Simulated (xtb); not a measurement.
# GFN2-xTB (ALPB methanol, surface grid tight) run of C8H12O8Si (silicon tetraacetate)

Aim: a structure relaxation of C8H12O8Si (silicon tetraacetate). 

The results are computed with xtb 6.7.1.

1 further run of the same task is left out (set aside as unsound or not needed).

## Step 1: Starting point

C8H12O8Si: 29 atoms, total charge 0, spin state singlet. SMILES: `CC(=O)O[Si](OC(C)=O)(OC(C)=O)OC(C)=O`. The shape was relaxed beforehand at GFN2-xTB. This is one conformer, not always the lowest. The run starts from this shape.

Some bond lengths: C1–C2 1.493 Å, C2–O3 1.196 Å, C2–O4 1.351 Å, O4–Si5 1.631 Å, Si5–O6 1.631 Å, O6–C7 1.351 Å, C7–C8 1.493 Å, C7–O9 1.196 Å, Si5–O10 1.631 Å, O10–C11 1.351 Å, C11–C12 1.493 Å, C11–O13 1.196 Å, Si5–O14 1.631 Å, O14–C15 1.351 Å, C15–C16 1.493 Å, C15–O17 1.196 Å. Some angles: C1–C2–O3 126.3°, C1–C2–O4 111.5°, O3–C2–O4 122.2°, C2–O4–Si5 125.3°, O4–Si5–O6 108.2°, O4–Si5–O10 112.1°, O4–Si5–O14 108.2°, O6–Si5–O10 108.2°, O6–Si5–O14 112.1°, O10–Si5–O14 108.2°.

## Step 2: A geometry optimisation at GFN2-xTB (ALPB methanol, surface grid tight)

.CHRG reads:

```
0
```

.UHF reads:

```
0
```

xtb.inp reads:

```
$gbsa
   gbsagrid=tight
$end
```

mol.coord reads:

```
$coord
     -2.125299383322      6.731582401142      2.104077758942  c
     -1.041749320722      4.893880436727      0.256757088553  c
     -0.827378789145      5.207045850100     -1.971626854867  o
     -0.326960414083      2.725797653944      1.400305955609  o
     -0.005140055059     -0.001870828863      0.001303911026  si
      2.920609520132     -0.264164814961     -0.932598739764  o
      4.244627232089     -2.444776481951     -1.037969868473  c
      7.025982834097     -1.973063046722     -0.965272104459  c
      3.233113529361     -4.463608695411     -1.142490620426  o
     -1.829821806475     -0.260309773667     -2.469494099661  o
     -4.053349153755      0.952176302415     -2.793412054683  c
     -4.738450462977      1.148840100205     -5.523934023939  c
     -5.246087591835      1.764947508617     -1.053711287091  o
     -0.784482006116     -2.208863072553      2.007040322443  o
      0.829929919413     -3.408631291816      3.579745992401  c
     -0.183133358737     -5.914653797466      4.390495191649  c
      2.820094987563     -2.515660108886      4.172647564002  o
     -2.199112085750      8.608326107292      1.278909949363  h
     -1.026177977456      6.723494373329      3.836881026179  h
     -4.035113296652      6.100413875517      2.541454870487  h
      7.518596640265     -1.537235510599      0.985227612335  h
      7.499000180352     -0.352547305810     -2.131856732974  h
      8.046397146873     -3.647228112311     -1.568945114971  h
     -6.720735373187      1.637145330808     -5.725511109652  h
     -4.303057563863     -0.608132764166     -6.490453347640  h
     -3.579235766347      2.643386697649     -6.336119415041  h
      0.852493249341     -6.605669949458      6.020988686499  h
      0.074493003833     -7.213934994453      2.814879343459  h
     -2.190476037360     -5.769844084536      4.790871465674  h
$end
```

Launch:

```bash
$ xtb mol.coord -I xtb.inp --alpb methanol --opt --gfn 2 > run.log 2> xtb.err
```

Log:

```text
* xtb version 6.7.1
[...]
      * Solvation model:               ALPB
        Solvent                        methanol
[...]
        Solvent mass                       3.2040E+01 g/mol
[...]
          :  # basis functions                  86          :
[...]
          :  # electrons                        96          :
[...]
          :  Hamiltonian                  GFN2-xTB          :
[...]
          :  net charge                          0          :
          :  unpaired electrons                  0          :
[...]
   *** convergence criteria satisfied after 12 iterations ***
[...]
   *** GEOMETRY OPTIMIZATION CONVERGED AFTER 22 ITERATIONS ***
[...]
   *** convergence criteria satisfied after 3 iterations ***
[...]
         ::                     SUMMARY                     ::
         :::::::::::::::::::::::::::::::::::::::::::::::::::::
         :: total energy             -57.788074451258 Eh    ::
         :: total w/o Gsasa/hb       -57.774219951779 Eh    ::
         :: gradient norm              0.000314652036 Eh/a0 ::
         :: HOMO-LUMO gap              4.772271491478 eV    ::
         ::.................................................::
         :: SCC energy               -58.319676451321 Eh    ::
         :: -> isotropic ES            0.239904969130 Eh    ::
         :: -> anisotropic ES         -0.028107847457 Eh    ::
         :: -> anisotropic XC          0.001068436973 Eh    ::
         :: -> dispersion             -0.025992673551 Eh    ::
         :: -> Gsolv                  -0.035511255091 Eh    ::
         ::    -> Gelec               -0.021656755612 Eh    ::
         ::    -> Gsasa               -0.012905478003 Eh    ::
         ::    -> Ghb                 -0.004893941292 Eh    ::
         ::    -> Gshift               0.003944919816 Eh    ::
[...]
        48        2.0000           -0.4451289             -12.1126 (HOMO)
        49                         -0.2697512              -7.3403 (LUMO)
[...]
     #   Z          covCN         q      C6AA      α(0)
     1   6 c        3.754    -0.174    23.948     6.978
     2   6 c        2.785     0.374    20.675     7.448
     3   8 o        0.856    -0.428    22.240     6.323
     4   8 o        1.624    -0.335    19.640     5.982
     5  14 si       3.472     0.817    94.104    18.838
     6   8 o        1.624    -0.335    19.640     5.982
     7   6 c        2.785     0.374    20.675     7.448
     8   6 c        3.754    -0.174    23.948     6.978
     9   8 o        0.856    -0.428    22.240     6.323
    10   8 o        1.624    -0.335    19.640     5.982
    11   6 c        2.785     0.374    20.675     7.448
    12   6 c        3.754    -0.174    23.947     6.978
    13   8 o        0.856    -0.428    22.240     6.323
    14   8 o        1.624    -0.335    19.640     5.982
[...]
     #   Z sym  total        # sym  WBO       # sym  WBO       # sym  WBO
 ---------------------------------------------------------------------------
     1   6 c    3.973 --     2 c    1.021    18 h    0.971    19 h    0.956
                            20 h    0.931
     2   6 c    3.882 --     3 o    1.770     4 o    1.059     1 c    1.021
     3   8 o    2.035 --     2 c    1.770     4 o    0.128
     4   8 o    2.367 --     2 c    1.059     5 si   1.012     3 o    0.128
     5  14 si   4.186 --    14 o    1.012     4 o    1.012     6 o    1.012
                            10 o    1.012
     6   8 o    2.367 --     7 c    1.059     5 si   1.012     9 o    0.128
     7   6 c    3.882 --     9 o    1.770     6 o    1.059     8 c    1.021
     8   6 c    3.973 --     7 c    1.021    23 h    0.971    22 h    0.956
                            21 h    0.931
     9   8 o    2.035 --     7 c    1.770     6 o    0.128
    10   8 o    2.367 --    11 c    1.059     5 si   1.012    13 o    0.128
[...]
molecular dipole:
                 x           y           z       tot (Debye)
 q only:        0.001       0.002      -0.002
   full:        0.001       0.002      -0.002       0.007
molecular quadrupole (traceless):
[...]
          | TOTAL ENERGY              -57.788074451258 Eh   |
          | GRADIENT NORM               0.000314652036 Eh/α |
          | HOMO-LUMO GAP               4.772271491478 eV   |
           -------------------------------------------------
[...]
```

Standard error:

```text
normal termination of xtb
```

It took 2 s on 1 thread of Intel Xeon at 2.50GHz (Skylake/Cascade Lake), shared host.

Step by step:

| step | energy from the first frame kept (eV) |
| --- | --- |
| 0 | 0.0000 |
| 1 | -0.0123 |
| 2 | -0.0167 |
| 3 | -0.0175 |
| 4 | -0.0184 |
| 5 | -0.0192 |
| 6 | -0.0201 |
| 7 | -0.0209 |
| 8 | -0.0216 |
| 9 | -0.0224 |
| 10 | -0.0230 |
| 11 | -0.0235 |
| 12 | -0.0239 |
| 13 | -0.0243 |
| 14 | -0.0247 |
| 15 | -0.0250 |
| 16 | -0.0252 |
| 17 | -0.0254 |
| 18 | -0.0257 |
| 19 | -0.0259 |
| 20 | -0.0262 |
| 21 | -0.0263 |

After the run. Some bond lengths: C1–C2 1.485 Å, C2–O3 1.202 Å, C2–O4 1.355 Å, O4–Si5 1.632 Å, Si5–O6 1.632 Å, O6–C7 1.355 Å, C7–C8 1.485 Å, C7–O9 1.202 Å, Si5–O10 1.632 Å, O10–C11 1.355 Å, C11–C12 1.485 Å, C11–O13 1.202 Å, Si5–O14 1.632 Å, O14–C15 1.355 Å, C15–C16 1.485 Å, C15–O17 1.202 Å. Some angles: C1–C2–O3 126.6°, C1–C2–O4 112.1°, O3–C2–O4 121.2°, C2–O4–Si5 125.8°, O4–Si5–O6 107.5°, O4–Si5–O10 113.4°, O4–Si5–O14 107.5°, O6–Si5–O10 107.5°, O6–Si5–O14 113.4°, O10–Si5–O14 107.5°.

## Step 3: What came out

Level: GFN2-xTB (ALPB methanol, surface grid tight).

| quantity | value |
| --- | --- |
| total energy at the end | -57.78807 Eh |
| dipole moment | 0.01 D |
| HOMO energy | -12.11 eV |
| LUMO energy | -7.34 eV |
| HOMO–LUMO gap | 4.77 eV |
| dispersion energy | -68.24 kJ/mol |
| solvent term in the energy | -93.2 kJ/mol |
| mean polarisability (D4 model) | 149.6 bohr³ |

In words: At the final geometry: Some bond lengths: C1–C2 1.485 Å, C2–O3 1.202 Å, C2–O4 1.355 Å, O4–Si5 1.632 Å, Si5–O6 1.632 Å, O6–C7 1.355 Å, C7–C8 1.485 Å, C7–O9 1.202 Å, Si5–O10 1.632 Å, O10–C11 1.355 Å, C11–C12 1.485 Å, C11–O13 1.202 Å, Si5–O14 1.632 Å, O14–C15 1.355 Å, C15–C16 1.485 Å, C15–O17 1.202 Å. Some angles: C1–C2–O3 126.6°, C1–C2–O4 112.1°, O3–C2–O4 121.2°, C2–O4–Si5 125.8°, O4–Si5–O6 107.5°, O4–Si5–O10 113.4°, O4–Si5–O14 107.5°, O6–Si5–O10 107.5°, O6–Si5–O14 113.4°, O10–Si5–O14 107.5°. The optimisation took 22 steps and changed the energy by -0.026 eV. Mulliken charges run from -0.43 on O13 to +0.82 on Si5.
